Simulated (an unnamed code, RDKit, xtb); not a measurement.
# Isomers of C5H7NO, a sample narrowed down, part 2 of 2

A sample of isomers of C5H7NO is drawn. Aim: find which of them has the lowest free energy at 298.15 K, then its properties. The sample is small against all isomers, and the most stable one of this formula need not be in it.

xtb, the unnamed code and PySCF; isolated molecules. Earlier steps stand in the parts before.

## (10) c232a at MP2/def2-TZVPP

File input.yaml:

```yaml
crystal:
  periodic: [false, false, false]
  atoms:
    - {symbol: C, position_ang: [-0.541105, 2.366920, -1.057646]}
    - {symbol: C, position_ang: [0.023949, 2.095925, 0.339597]}
    - {symbol: C, position_ang: [1.376916, 1.486154, 0.318951]}
    - {symbol: C, position_ang: [2.617056, 1.842528, 0.772329]}
    - {symbol: C, position_ang: [2.835114, -0.031122, -0.183334]}
    - {symbol: N, position_ang: [3.533749, 0.859160, 0.442938]}
    - {symbol: O, position_ang: [1.518887, 0.272026, -0.302631]}
    - {symbol: H, position_ang: [-0.604414, 1.434640, -1.639070]}
    - {symbol: H, position_ang: [-1.551120, 2.799275, -0.994460]}
    - {symbol: H, position_ang: [0.100225, 3.068457, -1.613280]}
    - {symbol: H, position_ang: [0.091053, 3.029867, 0.920365]}
    - {symbol: H, position_ang: [-0.663945, 1.431955, 0.894840]}
    - {symbol: H, position_ang: [2.903236, 2.742804, 1.315496]}
    - {symbol: H, position_ang: [3.161329, -0.974896, -0.618851]}
basis:
  gaussian:
    orbitals: def2-TZVPP
correlation:
  method: mp2
  frozen_orbitals: {O: 1, H: 0, C: 1, "N": 1}
```

Command:

```console
$ dft run input.yaml --threads 4 --pin off --max-ram 7830MiB --events-out events.jsonl --progress --plain --runs-dir runs
```

The log of the run:

```text
Warning: RAYON_NUM_THREADS=4 ignored (pool sized by the plan → 4); use --threads N
Functional definition: HF
  name "HF"
  exchange = exact_x
  correlation = 0
1911 factors; integrals over basis functions are off by at most 1.1e-3 eV
mean field evaluation 1: about -8779.7418 eV, gradient 4.1e1 eV
mean field evaluation 2: about -8780.1890 eV, gradient 4.1e1 eV
mean field evaluation 4: about -8784.6026 eV, gradient 5.9e0 eV
mean field evaluation 8: about -8784.7084 eV, gradient 4.8e-1 eV
mean field evaluation 16: about -8784.7097 eV, gradient 2.5e-6 eV
mean field -8784.70965371 eV, -322.8321252838 hartree, gradient 2.5e-6 eV, S^2 0.000000; 0 other end points of the search recorded, 0 dependent functions left out; unrestricted orbitals would lower it
7 core orbitals not correlated: weight in the atoms' cores, before any rotation towards them, 1.000 or more for the frozen orbitals, at most 0.000 for the correlated occupied ones
reference -8784.70965371 eV, -322.8321252838 hartree; 19, 19 occupied and 289, 289 virtual orbitals, 1911 factors
second order -33.99053945 eV of doubles, -0.00000000 eV of singles
Total energy: -8818.70019316 eV, -324.0812545691 hartree
```

Wall time 7.5 s (4 threads of Arm Neoverse V1, shared host); peak memory 1 GiB.

## (11) c769a at CCSD(T)/def2-SVP

File input.yaml:

```yaml
crystal:
  periodic: [false, false, false]
  atoms:
    - symbol: C
      position_ang: [1.011680, 1.646968, -1.626927]
    - symbol: C
      position_ang: [0.075132, 0.573090, -1.159696]
    - symbol: C
      position_ang: [-0.945999, 0.664879, -0.166292]
    - symbol: C
      position_ang: [-1.536217, -0.582540, -0.059779]
    - symbol: C
      position_ang: [0.067694, -0.733172, -1.627955]
    - symbol: "N"
      position_ang: [-0.912554, -1.415535, -0.952223]
    - symbol: O
      position_ang: [1.475214, 1.427975, -2.944621]
    - symbol: H
      position_ang: [0.687366, 1.302076, -3.491889]
    - symbol: H
      position_ang: [1.917765, 1.678317, -0.995999]
    - symbol: H
      position_ang: [0.523099, 2.638543, -1.514260]
    - symbol: H
      position_ang: [-1.218710, 1.551049, 0.406487]
    - symbol: H
      position_ang: [-2.351350, -0.936869, 0.568972]
    - symbol: H
      position_ang: [-1.150650, -2.387392, -1.102353]
    - symbol: H
      position_ang: [0.690956, -1.213810, -2.379616]
basis:
  gaussian: {orbitals: def2-SVP}
correlation: {method: ccsd_t, frozen_orbitals: {O: 1, H: 0, C: 1, "N": 1}}
```

Command:

```console
$ dft run input.yaml --threads 4 --pin off --max-ram 7830MiB --events-out events.jsonl --progress --plain --runs-dir runs
```

The log of the run (excerpt; [...] marks lines left out):

```text
Warning: RAYON_NUM_THREADS=4 ignored (pool sized by the plan → 4); use --threads N
[... 2 set-up lines as earlier in the session ...]
[...]
1366 factors; integrals over basis functions are off by at most 1.2e-3 eV
[...]
mean field -8774.58947561 eV, -322.4602155983 hartree, gradient 1.5e-6 eV, S^2 0.000000; 0 other end points of the search recorded, 0 dependent functions left out
7 core orbitals not correlated: weight in the atoms' cores, before any rotation towards them, 1.000 or more for the frozen orbitals, at most 0.000 for the correlated occupied ones
reference -8774.58947561 eV, -322.4602155983 hartree; 19, 19 occupied and 107, 107 virtual orbitals, 1366 factors
second order -27.71551139 eV of doubles, -0.00000000 eV of singles
cycle   1  -28.02410928 eV  change   -3.1e-1 eV  update   1.2e-1
[...]
cycle   9  -28.89484980 eV  change   -2.4e-5 eV  update   4.1e-5
perturbative correction -1.06552511 eV, -0.0391573256 hartree
Total energy: -8804.54985052 eV, -323.5612390685 hartree
```

Run time: 19 s. Hardware: 4 threads of Arm Neoverse V1, shared host; peak memory 1 GiB.

For c232a, c777a the log finds that unrestricted Hartree-Fock orbitals lie lower, a sign to watch the closed-shell reference there.

## (12) Free energies and the winner

Energies in kcal/mol from c232a; G adds the thermal terms to the CCSD(T)/def2-SVP + MP2/def2-TZVPP - MP2/def2-SVP energy. The columns left of the relaxed level are at the tight-binding geometries.

| label | SMILES | spin | GFN2-xTB | HF/STO-3G | r2SCAN-D4/def2-SVP | r2SCAN-D4/def2-SVP, relaxed | HF/def2-SVP | MP2/def2-SVP | CCSD(T)/def2-SVP + MP2/def2-TZVPP - MP2/def2-SVP | G | share at equilibrium | T1 |
| --- | --- | --- | --- | --- | --- | --- | --- | --- | --- | --- | --- | --- |
| c232a | CCc1cnco1 | singlet | 0.0 | 0.0 | 0.0 | 0.0 | 0.0 | 0.0 | 0.0 | 0.0 | 98.8 % | 0.012 |
| c769a | OCc1cc[nH]c1 | singlet | 11.7 | 27.1 | 3.7 | 3.6 | 3.7 | 3.7 | 3.0 | 2.6 | 1.2 % | 0.011 |
| c777a | Cc1cc(N)co1 | singlet | 9.2 | 15.6 | 4.2 | 5.1 | 7.4 | 9.0 | 7.3 | 6.4 | < 0.1 % | 0.013 |

Lowest found: c232a, `CCc1cnco1`, a singlet. Bond lengths: C1–C2 1.531 Å, C2–C3 1.484 Å, C3–C4 1.368 Å, C4–N6 1.384 Å, C5–N6 1.293 Å, C3–O7 1.371 Å, C5–O7 1.356 Å, C1–H8 1.101 Å, C1–H9 1.100 Å, C1–H10 1.101 Å, C2–H11 1.102 Å, C2–H12 1.106 Å, C4–H13 1.090 Å, C5–H14 1.089 Å. Some angles: C1–C2–C3 113.4°, C2–C3–C4 135.6°, C2–C3–O7 117.7°, C4–C3–O7 106.7°, C3–C4–N6 109.7°, C4–N6–C5 104.3°, N6–C5–O7 114.4°, C3–O7–C5 105.0°, C1–C2–H11 110.7°, C1–C2–H12 109.6°.

```xyz
14

C    -0.5411    2.3669   -1.0576
C     0.0239    2.0959    0.3396
C     1.3769    1.4862    0.3190
C     2.6171    1.8425    0.7723
C     2.8351   -0.0311   -0.1833
N     3.5337    0.8592    0.4429
O     1.5189    0.2720   -0.3026
H    -0.6044    1.4346   -1.6391
H    -1.5511    2.7993   -0.9945
H     0.1002    3.0685   -1.6133
H     0.0911    3.0299    0.9204
H    -0.6639    1.4320    0.8948
H     2.9032    2.7428    1.3155
H     3.1613   -0.9749   -0.6189
```

## (13) Results

The summary covers parts 1 to 2.

```
                                 quantity                                                                    value
                   lowest structure found                                                       CCc1cnco1, singlet
                            next finalist                          OCc1cc[nH]c1, singlet, 2.6 kcal/mol higher in G
share at equilibrium, among the finalists                                                                   98.8 %
                                   funnel  30 starts, 28 minima at GFN2-xTB, 8 screening runs, 4 relaxed, 3 ranked
```

**Reading.** `CCc1cnco1` comes out lowest. The margin, 2.6 kcal/mol, is modest. GFN2-xTB, r2SCAN-D4/def2-SVP, r2SCAN-D4/def2-SVP, relaxed, HF/def2-SVP and MP2/def2-SVP already put its bonding pattern lowest among the structures in one piece; HF/STO-3G favours the singlet N#C[C@@H]1CCCO1 (c698b, not a finalist). The search is not exhaustive (a finite list of starts, one conformer a finalist), so a lower isomer can't be ruled out. Only 14 drawn patterns were tried, so whole families of isomers are missing, and the result ranks this sample alone.
